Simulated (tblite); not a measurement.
# One shape, several levels: BHBrClO (SMILES OB(Cl)Br)

Wanted: a comparison of 4 runs (GFN2-xTB, GFN1-xTB, IPEA1-xTB) of BHBrClO. Input form: a Python script.

The results are computed with tblite 0.8.0.

4 further runs of the same task are left out: 1 that didn't finish, 3 set aside as unsound or not needed.

## (1) The molecule

BHBrClO has 5 atoms, charge 0, and is taken as a singlet. As SMILES, `OB(Cl)Br`. The coordinates come from a GFN2-xTB relaxation. This is one conformer, not always the lowest.

Bond lengths: O1–B2 1.324 Å, B2–Cl3 1.726 Å, B2–Br4 1.902 Å, O1–H5 0.960 Å. Angles: O1–B2–Cl3 118.3°, O1–B2–Br4 121.3°, Cl3–B2–Br4 120.3°, B2–O1–H5 121.8°.

## (2) A calculation of the kind “dissociation” at GFN2-xTB (run 1)

script.py reads:

```python
import json
import numpy as np
from tblite.interface import Calculator
from tblite.interface import symbols_to_numbers

geometry = """
O      0.862650     0.484100     0.410420
B     -0.217990    -0.218200     0.106040
Cl    -0.871760    -1.275010     1.304010
Br    -1.040770    -0.077080    -1.603150
H      1.267870     1.086190    -0.217320
"""
lines = [l.split() for l in geometry.strip().splitlines()]
symbols = [l[0] for l in lines]
numbers = np.array(symbols_to_numbers(symbols))
positions = np.array([l[1:4] for l in lines], float) / 0.529177210903

def run(atoms, charge, uhf):
    tb = Calculator("GFN2-xTB", numbers[atoms], positions[atoms], charge=charge, uhf=uhf)
    tb.set("verbosity", 0)
    return tb.singlepoint()

sp = run(list(range(len(numbers))), 0, 0)
a, b = [1, 2, 3], [0, 4]  # atoms on either side of the bond
channels = [[0, 1, 0, 1], [1, 0, -1, 0], [-1, 0, 1, 0]]  # charge and unpaired electrons of a, then of b
print(f"whole molecule: E = {sp.get('energy'):.8f} Eh")
print("fragment a:", " ".join(symbols[i] for i in a), "  fragment b:", " ".join(symbols[i] for i in b))
de = []
for qa, na, qb, nb in channels:
    ea, eb = run(a, qa, na).get("energy"), run(b, qb, nb).get("energy")
    de.append(float(ea + eb - sp.get("energy")))
    print(f"a({qa:+d}, {na}) + b({qb:+d}, {nb}): E(a) = {ea:.6f}, E(b) = {eb:.6f} Eh, snapping energy {de[-1] * 2625.4996:.3f} kJ/mol")
out = {k: np.asarray(sp.get(k)).tolist() for k in ("energy", "gradient", "charges", "dipole", "orbital-energies", "orbital-occupations")}
out.update(symbols=symbols, positions=(positions * 0.529177210903).tolist(), snap=de)
json.dump(out, open("results.json", "w"))
```

Run with:

```console
$ python script.py
```

Output:

```text
whole molecule: E = -14.55172004 Eh
fragment a: B Cl Br   fragment b: O H
a(+0, 1) + b(+0, 1): E(a) = -9.840632, E(b) = -4.428363 Eh, snapping energy 742.294 kJ/mol
a(+1, 0) + b(-1, 0): E(a) = -9.358395, E(b) = -4.681383 Eh, snapping energy 1344.103 kJ/mol
a(-1, 0) + b(+1, 0): E(a) = -10.042203, E(b) = -3.687547 Eh, snapping energy 2158.082 kJ/mol
```

Run time: 0.55 s. Hardware: 1 thread of Intel Xeon at 2.50GHz (Skylake/Cascade Lake), shared host; peak memory 0.069 GiB.

## (3) A calculation of the kind “dissociation” at GFN2-xTB (ddCPCM ε = 46.7) (run 2)

molecule.sdf reads:

```

     RDKit          3D

  5  4  0  0  0  0  0  0  0  0999 V2000
    0.8626    0.4841    0.4104 O   0  0  0  0  0  0  0  0  0  0  0  0
   -0.2180   -0.2182    0.1060 B   0  0  0  0  0  0  0  0  0  0  0  0
   -0.8718   -1.2750    1.3040 Cl  0  0  0  0  0  0  0  0  0  0  0  0
   -1.0408   -0.0771   -1.6032 Br  0  0  0  0  0  0  0  0  0  0  0  0
    1.2679    1.0862   -0.2173 H   0  0  0  0  0  0  0  0  0  0  0  0
  2  1  1  0
  3  2  1  0
  4  2  1  0
  5  1  1  0
M  END
$$$$
```

script.py reads:

```python
# GFN2-xTB bond snapping energies
import json
import numpy as np
from tblite.interface import Calculator
from rdkit import Chem

mol = Chem.MolFromMolFile("molecule.sdf", removeHs=False, sanitize=False)
symbols = [a.GetSymbol() for a in mol.GetAtoms()]
numbers = np.array([a.GetAtomicNum() for a in mol.GetAtoms()])
positions = mol.GetConformer().GetPositions() / 0.52917721

def run(atoms, charge, uhf):
    tb = Calculator("GFN2-xTB", numbers[atoms], positions[atoms], charge=charge, uhf=uhf)
    tb.set("verbosity", 0)
    tb.add("spin-polarization", 1.0)
    tb.add("ddX-solvation", 46.7, "cpcm")
    return tb.singlepoint()

res = run(list(range(len(numbers))), 0, 0)
a, b = [0, 1, 2, 4], [3]  # atoms on either side of the bond
channels = [[0, 1, 0, 1], [1, 0, -1, 0], [-1, 0, 1, 0]]  # charge and unpaired electrons of a, then of b
print(f"whole molecule: E = {res.get('energy'):.8f} Eh")
print("fragment a:", " ".join(symbols[i] for i in a), "  fragment b:", " ".join(symbols[i] for i in b))
de = []
for qa, na, qb, nb in channels:
    ea, eb = run(a, qa, na).get("energy"), run(b, qb, nb).get("energy")
    de.append(float(ea + eb - res.get("energy")))
    print(f"a({qa:+d}, {na}) + b({qb:+d}, {nb}): E(a) = {ea:.6f}, E(b) = {eb:.6f} Eh, snapping energy {de[-1] * 27.211386:.3f} eV")
out = {k: np.asarray(res.get(k)).tolist() for k in ("energy", "gradient", "charges", "dipole", "orbital-energies", "orbital-occupations")}
out.update(symbols=symbols, positions=(positions * 0.529177210903).tolist(), snap=de)
json.dump(out, open("results.json", "w"))
```

Run with:

```console
$ python script.py
```

Output:

```text
whole molecule: E = -14.55934602 Eh
fragment a: O B Cl H   fragment b: Br
a(+0, 1) + b(+0, 1): E(a) = -10.356131, E(b) = -4.055177 Eh, snapping energy 4.028 eV
a(+1, 0) + b(-1, 0): E(a) = -9.998185, E(b) = -4.452103 Eh, snapping energy 2.968 eV
a(-1, 0) + b(+1, 0): E(a) = -10.586041, E(b) = -3.487136 Eh, snapping energy 13.229 eV
```

Run time: 1.3 s. Hardware: 1 thread of Intel Xeon at 2.50GHz (Skylake/Cascade Lake), shared host; peak memory 0.069 GiB.

Run 3 isn't shown in full; the table further down has it.

## (4) A calculation of the kind “dissociation” at IPEA1-xTB (run 4)

job.py reads:

```python
# IPEA1-xTB bond snapping energies
import json
import numpy as np
from tblite.interface import Calculator
from tblite.interface import symbols_to_numbers

geometry = """
O      0.862650     0.484100     0.410420
B     -0.217990    -0.218200     0.106040
Cl    -0.871760    -1.275010     1.304010
Br    -1.040770    -0.077080    -1.603150
H      1.267870     1.086190    -0.217320
"""
lines = [l.split() for l in geometry.strip().splitlines()]
symbols = [l[0] for l in lines]
numbers = np.array(symbols_to_numbers(symbols))
positions = np.array([l[1:4] for l in lines], float) / 0.5291772

def run(atoms, charge, uhf):
    calculator = Calculator("IPEA1-xTB", numbers[atoms], positions[atoms], charge=charge, uhf=uhf)
    calculator.set("verbosity", 0)
    return calculator.singlepoint()

sp = run(list(range(len(numbers))), 0, 0)
a, b = [0, 1, 2, 3], [4]  # atoms on either side of the bond
channels = [[0, 1, 0, 1], [1, 0, -1, 0]]  # charge and unpaired electrons of a, then of b
print(f"whole molecule: E = {sp.get('energy'):.8f} Eh")
print("fragment a:", " ".join(symbols[i] for i in a), "  fragment b:", " ".join(symbols[i] for i in b))
de = []
for qa, na, qb, nb in channels:
    ea, eb = run(a, qa, na).get("energy"), run(b, qb, nb).get("energy")
    de.append(float(ea + eb - sp.get("energy")))
    print(f"a({qa:+d}, {na}) + b({qb:+d}, {nb}): E(a) = {ea:.6f}, E(b) = {eb:.6f} Eh, snapping energy {de[-1] * 627.5095:.3f} kcal/mol")
out = {k: np.asarray(sp.get(k)).tolist() for k in ("energy", "gradient", "charges", "dipole", "orbital-energies", "orbital-occupations")}
out.update(symbols=symbols, positions=(positions * 0.529177210903).tolist(), snap=de)
json.dump(out, open("results.json", "w"))
```

Run with:

```console
$ python job.py
```

Output:

```text
whole molecule: E = -15.26997360 Eh
fragment a: O B Cl Br   fragment b: H
a(+0, 1) + b(+0, 1): E(a) = -14.574479, E(b) = -0.386674 Eh, snapping energy 193.788 kcal/mol
a(+1, 0) + b(-1, 0): E(a) = -13.939696, E(b) = -0.620929 Eh, snapping energy 445.123 kcal/mol
```

It took 0.91 s on 1 thread of Intel Xeon at 2.50GHz (Skylake/Cascade Lake), shared host; peak memory 0.069 GiB.

## (5) All runs side by side

| run | level | fragment atoms | spin polarization | energy (Eh) | dipole moment (D) | HOMO energy (eV) | LUMO energy (eV) | wall time |
| --- | --- | --- | --- | --- | --- | --- | --- | --- |
| 1 | GFN2-xTB | ((2, 3, 4), (1, 5)) | – | -14.551720 | 3.74 | -11.93 | -6.75 | 0.55 s |
| 2 | GFN2-xTB (ddCPCM ε = 46.7) | ((1, 2, 3, 5), (4)) | 1 | -14.559346 | 3.96 | -11.86 | -6.59 | 1.3 s |
| 3 | GFN1-xTB (ALPB dmso) | ((1, 2, 3, 4), (5)) | – | -14.907240 | 3.25 | -11.82 | -6.23 | 0.52 s |
| 4 | IPEA1-xTB | ((1, 2, 3, 4), (5)) | – | -15.269974 | 3.19 | -12.71 | -7.16 | 0.91 s |

## (6) Outcome

| quantity | value |
| --- | --- |
| run 4: total energy | -15.26997 Eh |
| run 4: dipole moment | 3.19 D |
| run 4: HOMO energy | -12.71 eV |
| run 4: LUMO energy | -7.16 eV |
| run 4: HOMO–LUMO gap | 5.55 eV |
| run 4: largest force on an atom | 1.545 eV/Å |

The dipole moment (its size) runs from 3.19 D (IPEA1-xTB) to 3.96 D (GFN2-xTB). The two ends differ in method and solvent. The HOMO–LUMO gap runs from 5.18 eV (GFN2-xTB) to 5.58 eV (GFN1-xTB). Force-field and semi-empirical energies have zeros of their own, so their totals don't compare. All runs together took 3.3 s, the longest 1.3 s.
